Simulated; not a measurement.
# NiBr3: from a guess to a relaxed structure, part 3 of 4

Aim: relax a trial structure of NiBr3 and see where it ends.

DFT PBE, scalar-relativistic, plane waves, PAW. Earlier steps stand in the parts before.

### 5 Variant: dispersion d3bj

Contents of input.yaml:

```yaml
crystal:
  lattice:
    - [4.9200358078, 0.0, 0.0]
    - [0.0, 4.9200358078, 0.0]
    - [0.0, 0.0, 4.9200358078]
  atoms:
    - { symbol: Ni, position: [0.0, 0.0, 0.0] }
    - { symbol: Br, position: [0.5, 0.0, 0.0] }
    - { symbol: Br, position: [0.0, 0.5, 0.0] }
    - { symbol: Br, position: [0.0, 0.0, 0.5] }
basis:
  ecutwfc: 420
kpoints:
  mp_grid: { grid: [10, 10, 10] }
hamiltonian:
  xc: pbe
  dispersion: d3bj
scf:
  occupations: { method: gaussian, width: 0.1 }
output:
  forces: true
  eigenvalues: true
  stress: true
```

The run is started by

```sh
> dft run input.yaml --threads 1 --pin off --max-ram 2048MiB --backend cpu --events-out ev --progress --plain --runs-dir out
```

The program printed, shortened:

```text
Warning: RAYON_NUM_THREADS=1 ignored (pool sized by the plan → 1); use --threads N
[...]
Pseudopotentials: kind: paw
Pseudopotential: Ni, paw, valence charge 18, recommended cutoff 420 eV (normal), Ni.paw
Pseudopotential: Br, paw, valence charge 7, recommended cutoff 420 eV (normal), Br.paw
Functional definition: PBE
[...]
Crystal: 4 atoms, lattice volume = 119.098 Å³
[...]
  atom   1  Ni     0.00000000     0.00000000     0.00000000
  atom   2  Br     0.00000000    -0.00000000     0.00000000
  atom   3  Br     0.00000000     0.00000000     0.00000000
  atom   4  Br     0.00000000     0.00000000    -0.00000000
[...]
--- Stress (GPa, compression-positive) ---
       -1.185163      -0.000000       0.000000
        0.000000      -1.185163       0.000000
        0.000000       0.000000      -1.185163
  P = ⅓ Tr σ = -1.1852 GPa (-11.852 kbar)
--- Band table (eV; the first three rows and the last of 56) ---
[... band rows left out ...]
[...]
```

Wall time 11 s (1 thread of Arm Neoverse V1, shared host); peak memory 0.42 GiB.

| run | ending | energy change | pressure (GPa) | gap (eV) | force (eV/Å) | cycles | time |
| --- | --- | --- | --- | --- | --- | --- | --- |
| step 4 | converged | 0 | 0.0 | 0.00 | 0.00 | - | 28 s |
| variant | converged | -215.8 meV/atom (offset of the dispersion model) | -1.2 | 0.00 | 0.00 | 8 | 11 s |

Changing the dispersion term moves the energy by -215.8 meV/atom, and the pressure goes from 0.0 to -1.2 GPa. The dispersion term adds attraction between atoms and pulls the pressure down.

### 6 The kicked end on a coarse mesh

The end of the kicked run is made exact in the group found at a tolerance of 0.05 Å and reduced to its primitive cell.

Contents of input.yaml:

```yaml
crystal:
  lattice:
    - [4.8514648351, 0.0, 0.0]
    - [0.0, 9.7353132799, 0.0]
    - [-0.0985114063, 0.0, 4.8688988756]
  atoms:
    - { symbol: Ni, position: [0.0036041881, 0.7523235178, 0.0004859945] }
    - { symbol: Ni, position: [0.0036041881, 0.2476764822, 0.0004859945] }
    - { symbol: Br, position: [0.0357755215, 0.7126208066, 0.5047379582] }
    - { symbol: Br, position: [0.0357755215, 0.2873791934, 0.5047379582] }
    - { symbol: Br, position: [0.999172171, 0.0, 0.8876277985] }
    - { symbol: Br, position: [0.9117025597, 0.5, 0.0004198523] }
    - { symbol: Br, position: [0.5051092496, 0.7863998, 0.050589757] }
    - { symbol: Br, position: [0.5051092496, 0.2136002, 0.050589757] }
basis:
  ecutwfc: 420
kpoints:
  mp_grid: { grid: [4, 2, 4] }
hamiltonian:
  xc: pbe
scf:
  occupations: { method: gaussian, width: 0.1 }
  lower_state_search: "off"
output:
  forces: true
  stress: true
  eigenvalues: true
```

The run is started by

```sh
> dft run input.yaml --threads 1 --pin off --max-ram 2048MiB --backend cpu --events-out ev --progress --plain --runs-dir out
```

The program printed, shortened:

```text
Warning: RAYON_NUM_THREADS=1 ignored (pool sized by the plan → 1); use --threads N
[...]
[... 4 set-up lines as earlier in the session ...]
[...]
Crystal: 8 atoms, lattice volume = 229.961 Å³
[...]
  atom   5  Br     0.00202252    -0.00000000     0.01325006
  atom   6  Br     0.00274613    -0.00000000    -0.00476540
  atom   7  Br     0.00717603     0.00765789    -0.00203862
  atom   8  Br     0.00717603    -0.00765789    -0.00203862
[...]
--- Stress (GPa, compression-positive) ---
       -0.036554       0.000000       0.021988
        0.000000      -0.033645       0.000000
        0.021988       0.000000      -0.056155
  P = ⅓ Tr σ = -0.0421 GPa (-0.421 kbar)
--- Band table (eV; the first three rows and the last of 20) ---
[...]
```

Wall time 24 s (1 thread of Arm Neoverse V1, shared host); peak memory 0.46 GiB.

From the probe: pressure 0.0 GPa, largest force 0.02 eV/Å, gap on this mesh none (metal). A cheap, loose relaxation comes first.

### 7 Spin check on a coarse mesh (after the kick)

Changes to input.yaml since step 6:

```diff
@@ -6,4 +6,4 @@
   atoms:
-    - { symbol: Ni, position: [0.0036041881, 0.7523235178, 0.0004859945] }
-    - { symbol: Ni, position: [0.0036041881, 0.2476764822, 0.0004859945] }
+    - { symbol: Ni, position: [0.0036041881, 0.7523235178, 0.0004859945], spin: 2.0 }
+    - { symbol: Ni, position: [0.0036041881, 0.2476764822, 0.0004859945], spin: 2.0 }
     - { symbol: Br, position: [0.0357755215, 0.7126208066, 0.5047379582] }
@@ -27 +27,4 @@
   eigenvalues: true
+  populations: true
+magnetization:
+  spin_polarized: true
```

The run is started by

```sh
> dft run input.yaml --threads 1 --pin off --max-ram 2048MiB --backend cpu --events-out ev --progress --plain --runs-dir out
```

The program printed, shortened:

```text
[...]
SCF converged after 25 iterations
Magnetization: -0.0000 μB (39.0000 up, 39.0000 down)
Absolute magnetization: 0.0000 μB (∫|ρ↑−ρ↓|, with the PAW one-centre terms)
Spin contamination: 0.0000 ħ² per cell (⟨S²⟩ above its minimum at these occupations)
[...]
Free energy (F): -28379.270146 eV
[...]
E sigma→0 (E₀):  -28379.254751 eV
Entropy (-TS):   -0.030790 eV (-3.849 meV/atom)
Fermi energy:    3.091876 eV
[...]
  P = ⅓ Tr σ = -0.0422 GPa (-0.422 kbar)
--- Band table (eV; the first three rows and the last of 40) ---
[...]
--- Löwdin populations: 8 sites ---
  site symbol       q [e]    m [muB]
     0     Ni     17.3306    -0.0000
     1     Ni     17.3306    -0.0000
     2     Br      7.1640    -0.0000
     3     Br      7.1640    -0.0000
     4     Br      7.1339    -0.0000
     5     Br      7.1431    -0.0000
     6     Br      7.1700    -0.0000
     7     Br      7.1700    -0.0000
  spilling = 0.005048 (of n_electrons = 78.000000)
```

Run time: 2 min. Hardware: 1 thread of Arm Neoverse V1, shared host; peak memory 0.6 GiB.

Site by site:

| atom | Löwdin electrons |
| --- | --- |
| Ni1 | 17.33 |
| Ni2 | 17.33 |
| Br3 | 7.16 |
| Br4 | 7.16 |
| Br5 | 7.13 |
| Br6 | 7.14 |
| Br7 | 7.17 |
| Br8 | 7.17 |

The Löwdin counts miss 0.39 of the 78 electrons, which the atomic orbitals do not span, so they are no charges.

The same cell is solved with trial moments on Ni. The largest site moment that stays is 0.00 μB and the cell's total 0.00 μB. The workflow keeps spin only above 0.25 μB on a site, so the next run goes without spin.

### 8 Coarse relaxation (after the kick)

Changes to input.yaml since step 7:

```diff
@@ -6,4 +6,4 @@
   atoms:
-    - { symbol: Ni, position: [0.0036041881, 0.7523235178, 0.0004859945], spin: 2.0 }
-    - { symbol: Ni, position: [0.0036041881, 0.2476764822, 0.0004859945], spin: 2.0 }
+    - { symbol: Ni, position: [0.0036041881, 0.7523235178, 0.0004859945] }
+    - { symbol: Ni, position: [0.0036041881, 0.2476764822, 0.0004859945] }
     - { symbol: Br, position: [0.0357755215, 0.7126208066, 0.5047379582] }
@@ -27,4 +27,6 @@
   eigenvalues: true
-  populations: true
-magnetization:
-  spin_polarized: true
+relax:
+  adjacent_minimum: "off"
+  f_tol: 0.04
+  max_steps: 70
+  cell: { stress_tol: 0.4 }
```

The run is started by

```sh
> dft run input.yaml --threads 1 --pin off --max-ram 2048MiB --backend cpu --events-out ev --progress --plain --runs-dir out
```

The program printed:

```text
Warning: RAYON_NUM_THREADS=1 ignored (pool sized by the plan → 1); use --threads N
[... 9 set-up lines as earlier in the session ...]
Crystal: 8 atoms, lattice volume = 229.961 Å³
Basis set: ecut = 420 eV, 4477 PW (Γ), exchange–correlation on 72×144×72 points (8 copies of the dense FFT grid, shifted against one another)
Bands: 47, of which v1, the nominal top of the filled ones, is band 39 counted from 1 (38 counted from 0)
Symmetry: 2 space group operations
Space group: Pm (ITA 6), of the structure as read, at distance tolerance 6.1e-5 Å
k-points: 20 of 32 (time reversal used)
[... 8 set-up lines as earlier in the session ...]
SCF iter   1: F=—  HF=-28379.268627 eV  |F-HF|=—  |Δ(HF+E_count)|=         —  Δρ=4.53e-3  dr2=1.84e-2  ethr=1.77e-3  ⟨swp⟩=10.2  Hψ=4828  notcnv=0  defer=12
preconditioner: auto → LDOS  [metal: Δε(μ)=0.002 eV  Ē_g=8.805 eV  σ=0.100 eV  W_gap=0.01  n_scr=46 (ndim 8)  ℏωp=19.3 eV  f_vac=0.176  D(μ)=6.03/eV (n_scr^D=38)  β→1.0]
SCF iter   2: F=—  HF=-28379.272157 eV  |F-HF|=—  |Δ(HF+E_count)|=   3.53e-3  Δρ=1.99e-3  dr2=5.89e-3  ethr=2.36e-5  ⟨swp⟩=2.5  Hψ=2027  notcnv=0  defer=26
SCF iter   3: F=—  HF=-28379.270547 eV  |F-HF|=—  |Δ(HF+E_count)|=   1.61e-3  Δρ=1.77e-3  dr2=4.78e-3  ethr=7.55e-6  ⟨swp⟩=2.0  Hψ=1718  notcnv=0  defer=26
SCF iter   4: F=—  HF=-28379.270080 eV  |F-HF|=—  |Δ(HF+E_count)|=   4.67e-4  Δρ=3.08e-4  dr2=2.13e-4  ethr=6.13e-6  ⟨swp⟩=1.1  Hψ=895  notcnv=0  defer=26
SCF iter   5: F=—  HF=-28379.270038 eV  |F-HF|=—  |Δ(HF+E_count)|=   4.16e-5  Δρ=9.04e-5  dr2=3.63e-5  ethr=2.72e-7  ⟨swp⟩=2.8  Hψ=1565  notcnv=0  defer=26
SCF iter   6: F=—  HF=-28379.270149 eV  |F-HF|=—  |Δ(HF+E_count)|=   1.11e-4  Δρ=9.93e-5  dr2=2.09e-5  ethr=4.66e-8  ⟨swp⟩=2.2  Hψ=1429  notcnv=0  defer=26
SCF iter   7: F=—  HF=-28379.270146 eV  |F-HF|=—  |Δ(HF+E_count)|=   2.84e-6  Δρ=1.00e-5  dr2=3.28e-7  ethr=2.68e-8  ⟨swp⟩=1.2  Hψ=1017  notcnv=0  defer=26
SCF iter   8: F=—  HF=-28379.270146 eV  |F-HF|=—  |Δ(HF+E_count)|=   1.40e-7  Δρ=2.03e-5  dr2=7.79e-7  ethr=1.28e-10  ⟨swp⟩=13.2  Hψ=4839  notcnv=0
SCF iter   9: F=—  HF=-28379.270146 eV  |F-HF|=—  |Δ(HF+E_count)|=   5.08e-8  Δρ=9.53e-6  dr2=1.59e-7  ethr=4.21e-10  ⟨swp⟩=2.0  Hψ=1393  notcnv=0
SCF iter  10: F=-28379.270146 eV  HF=-28379.270146 eV  |F-HF|=1.14e-9  |Δ(HF+E_count)|=   1.37e-8  Δρ=6.90e-7  dr2=1.03e-9  ethr=1.28e-10  ⟨swp⟩=4.0  Hψ=3166  notcnv=0
SCF 1 converged in 10 iterations: F = -28379.270146 eV  dr2 = 1.03e-9
relax step   1: F+E_penalty+E_count = -28379.27014601 eV  Δ(F+E_penalty+E_count) = +0.000e0 eV  max|allowed force component| = 1.378e-2 eV/Å  Δτ_max = 0.0000 Å  P = -0.042 GPa  Ω = 229.961 Å³  (10 SCF iters, dr2 threshold 1.00e-7 eV, accepted)
[... 2 set-up lines as earlier in the session ...]
iter 1 solved again at ethr=2.21e-6 eV; its pass at ethr=3.10e-3 eV (dr2=1.72e-3 eV) is discarded
SCF iter   1: F=—  HF=-28379.270034 eV  |F-HF|=—  |Δ(HF+E_count)|=         —  Δρ=3.12e-6  dr2=1.46e-8  ethr=2.21e-6  ⟨swp⟩=3.0  Hψ=7043  notcnv=0
eigensolver tolerance schedule: the retry pair's looser diagonalisation over-reported the residual by 118136.25 of it (diagonalisation noise at an unbounded share of the residual, at the tolerance the schedule requests for it); recorded, not acted on — ethr = c·dr2/N_el stays at c = 1.0e-1
preconditioner: auto → LDOS  [metal: Δε(μ)=0.016 eV  Ē_g=8.830 eV  σ=0.100 eV  W_gap=0.09  n_scr=46 (ndim 8)  ℏωp=19.3 eV  f_vac=0.177  D(μ)=6.16/eV (n_scr^D=38)  β→1.0]
SCF iter   2: F=—  HF=-28379.270146 eV  |F-HF|=—  |Δ(HF+E_count)|=   1.12e-4  Δρ=4.26e-6  dr2=2.42e-8  ethr=1.87e-11  ⟨swp⟩=4.3  Hψ=3161  notcnv=0
SCF iter   3: F=—  HF=-28379.270146 eV  |F-HF|=—  |Δ(HF+E_count)|=   4.77e-9  Δρ=2.10e-6  dr2=8.37e-9  ethr=1.87e-11  ⟨swp⟩=2.0  Hψ=1682  notcnv=0
SCF iter   4: F=-28379.270146 eV  HF=-28379.270146 eV  |F-HF|=1.03e-9  |Δ(HF+E_count)|=  1.86e-10  Δρ=1.26e-6  dr2=2.73e-9  ethr=6.56e-12  ⟨swp⟩=6.4  Hψ=3503  notcnv=0
SCF 2 converged in 4 iterations: F = -28379.270146 eV  dr2 = 2.73e-9
relax step   2: F+E_penalty+E_count = -28379.27014601 eV  Δ(F+E_penalty+E_count) = +1.019e-10 eV  max|allowed force component| = 1.380e-2 eV/Å  Δτ_max = 0.0000 Å  P = -0.042 GPa  Ω = 229.961 Å³  stress off target by 7.04e-2 GPa  SCF on the basis re-selected at this cell (its energy is not comparable with the rows above)  (4 SCF iters)
basis re-selected at this cell: Δ(F+E_penalty+E_count) = +1.019e-10 eV, ΔP = -0.000 GPa vs the last step (what re-selecting the basis moved, of the pressure what is left beyond the Pulay correction that the steps carried, after the strain that the cell walked since its last selection, with what the two solves' SCF thresholds leave and, on support functions, any second-order correction that the steps lacked; it is no measure of the basis error at this ecutwfc). This SCF's stress stands 7.04e-2 GPa from its target on what of the cell is left free (relax.cell.stress_tol is 4.00e-1 GPa) and its largest allowed force component is 1.38e-2 eV/Å (relax.f_tol is 4.00e-2 eV/Å): within both
SCF converged after 4 iterations
Free energy (F): -28379.270146 eV
Harris-Foulkes:  -28379.270146 eV  (|F-HF|=1.03e-9)
Internal energy: -28379.239356 eV  (E = F + TS)
E sigma→0 (E₀):  -28379.254751 eV
Entropy (-TS):   -0.030790 eV (-3.849 meV/atom)
Fermi energy:    3.091851 eV
--- Per-component energies (eV) ---
  E_band       = -1207.958580
  E_kinetic    = 1355.038492
  E_local      = -14022.604723  (includes V_loc(G=0)·N_el)
  E_nonlocal   = 1705.980464
  E_hartree    = 5859.754517
  E_xc         = -1746.231822
  E_vxc        = -826.938896  (∫ρ·V_xc dr)
  E_paw        = -16750.389092  (= ΣΔE_a)
  E_vpaw       = -1138.944684  (= ΣTr[D̂ρ^β])
  E_aug_tail   = 0.001104  (compensation charges beyond the density's cutoff)
  E_ewald      = -4780.788295
  E_smearing   = -0.030790  (= −TS)
  E_closure    = 0.000000  (closes the sum)
  Σ components = -28379.270146   (vs F -28379.270146, Δ=0.00e0)
--- Forces (eV/Å), atoms counted from 1 ---
  atom   1  Ni    -0.01302609    -0.01379609    -0.00143231
  atom   2  Ni    -0.01302609     0.01379609    -0.00143231
  atom   3  Br     0.00347019     0.00262658    -0.00076955
  atom   4  Br     0.00347019    -0.00262658    -0.00076955
  atom   5  Br     0.00202228    -0.00000000     0.01324758
  atom   6  Br     0.00274332    -0.00000000    -0.00476468
  atom   7  Br     0.00717610     0.00766200    -0.00203649
  atom   8  Br     0.00717610    -0.00766200    -0.00203649
  max |Σ_I F_I| component: 6.19e-6 eV/Å
--- Stress (GPa, compression-positive) ---
       -0.036566       0.000000       0.021989
        0.000000      -0.033646       0.000000
        0.021989       0.000000      -0.056142
  P = ⅓ Tr σ = -0.0421 GPa (-0.421 kbar)
--- Band table (eV; the first three rows and the last of 20) ---
  k-point 0: bands = ["-99.8689", "-99.8689", "-60.3104", "-60.3103", "-60.2800", "-60.2800", "-60.2413", "-60.2413", "-12.0541", "-11.5746", "-11.3042", "-10.7160", "-10.7080", "-10.6258", "-1.4619", "-1.1919", "-1.1352", "-1.0925", "-0.5725", "-0.5309", "0.2584", "0.5415", "0.8297", "1.2038", "1.2065", "1.3304", "1.5172", "1.6176", "1.6981", "1.7412", "1.9551", "1.9568", "2.1023", "2.1604", "2.3956", "2.4355", "2.5145", "2.5431", "2.6503", "2.8068", "2.9438", "3.1050", "6.3044", "8.4937", "8.5724", "10.4467", "10.5980"]
  k-point 1: bands = ["-99.8689", "-99.8689", "-60.3103", "-60.3103", "-60.2800", "-60.2800", "-60.2413", "-60.2413", "-11.9084", "-11.4455", "-11.2859", "-10.8721", "-10.8057", "-10.6262", "-1.9987", "-1.3423", "-1.0126", "-0.9531", "-0.6802", "-0.3111", "-0.2709", "0.5668", "0.7207", "0.8624", "1.1287", "1.1593", "1.3520", "1.6112", "1.6396", "1.7425", "1.8969", "2.0058", "2.1154", "2.2941", "2.4303", "2.4467", "2.5463", "2.6300", "2.7884", "2.8509", "3.0811", "3.9059", "7.3263", "8.8909", "9.3162", "10.3301", "10.8156"]
  k-point 2: bands = ["-99.8689", "-99.8689", "-60.3103", "-60.3103", "-60.2800", "-60.2800", "-60.2413", "-60.2413", "-11.6961", "-11.2391", "-11.2302", "-11.1262", "-10.9897", "-10.6245", "-2.3914", "-1.4173", "-0.9526", "-0.8240", "-0.6812", "-0.5710", "-0.1254", "0.4205", "0.5733", "0.6007", "0.8723", "0.9772", "1.2439", "1.4172", "1.4481", "1.7848", "1.9420", "2.0718", "2.2188", "2.3544", "2.4632", "2.5075", "2.5800", "2.6964", "2.7812", "3.1329", "3.2787", "4.6286", "8.4791", "9.8036", "10.3163", "10.6417", "10.6856"]
  k-point 19: bands = ["-99.8689", "-99.8689", "-60.3103", "-60.3103", "-60.2800", "-60.2800", "-60.2413", "-60.2413", "-11.3174", "-11.2486", "-11.0980", "-11.0685", "-10.9792", "-10.9722", "-2.8592", "-2.8317", "-0.7795", "-0.7794", "-0.6598", "-0.6186", "-0.4596", "-0.3869", "0.0632", "0.0668", "0.2595", "0.2948", "1.7777", "1.8502", "2.1272", "2.1379", "2.3610", "2.3774", "2.4646", "2.4877", "2.5966", "2.6929", "3.0760", "3.1221", "3.4813", "3.5744", "4.6206", "4.6368", "9.7466", "9.8270", "9.9944", "10.0904", "10.6236"]
--- Relaxed structure (1 steps of the walk, 1 accepted, 1 SCFs on fresh bases) ---
  F+E_penalty+E_count = -28379.27014601 eV   max|allowed force component| = 1.380e-2 eV/Å   (the final SCF, on the basis selected at the relaxed cell)
  cell:  # Å, volume = 229.9607 Å³
    - [4.8514648351, 0.0, 0.0]
    - [0.0, 9.7353132799, 0.0]
    - [-0.0985114063, 0.0, 4.8688988756]
  atoms:
    - { symbol: Ni, position: [0.0036041881, 0.7523235178000001, 0.0004859945] }
    - { symbol: Ni, position: [0.0036041881, 0.24767648220000005, 0.0004859945] }
    - { symbol: Br, position: [0.0357755215, 0.7126208066000002, 0.5047379582] }
    - { symbol: Br, position: [0.0357755215, 0.28737919340000007, 0.5047379582] }
    - { symbol: Br, position: [0.999172171, 0.0, 0.8876277985] }
    - { symbol: Br, position: [0.9117025597, 0.5000000000000001, 0.00041985229999999996] }
    - { symbol: Br, position: [0.5051092496, 0.7863998000000001, 0.050589757] }
    - { symbol: Br, position: [0.5051092496, 0.21360020000000002, 0.050589757] }
```

It took 50 s on 1 thread of Arm Neoverse V1, shared host; peak memory 0.48 GiB.

The steps of the relaxation:

```
step  energy from step 1 (eV/cell)  largest force component (eV/Å)  pressure (GPa)  volume (Å³)
   1                        0.0000                          0.0138           -0.04       229.96
   2                        0.0000                          0.0138           -0.04       229.96
```

Step 1 is the start. Step 2 repeats the geometry before it on a plane-wave basis chosen anew for that cell, so its energy need not be comparable with the rows above.

|  | before | after | change |
| --- | --- | --- | --- |
| a (Å) | 4.851 | 4.851 | 0.0 % |
| b (Å) | 9.735 | 9.735 | 0.0 % |
| c (Å) | 4.870 | 4.870 | 0.0 % |
| volume (Å³/atom) | 28.75 | 28.75 | 0.0 % |
| shortest distance (Å) | 2.453 | 2.453 | 0.0 % |
| space group (0.01 Å) | Pm | Pm | same |

Forces and stress were held to the start's 2 operations: a distortion of lower symmetry was not tested.

[end of part 3 of 4]
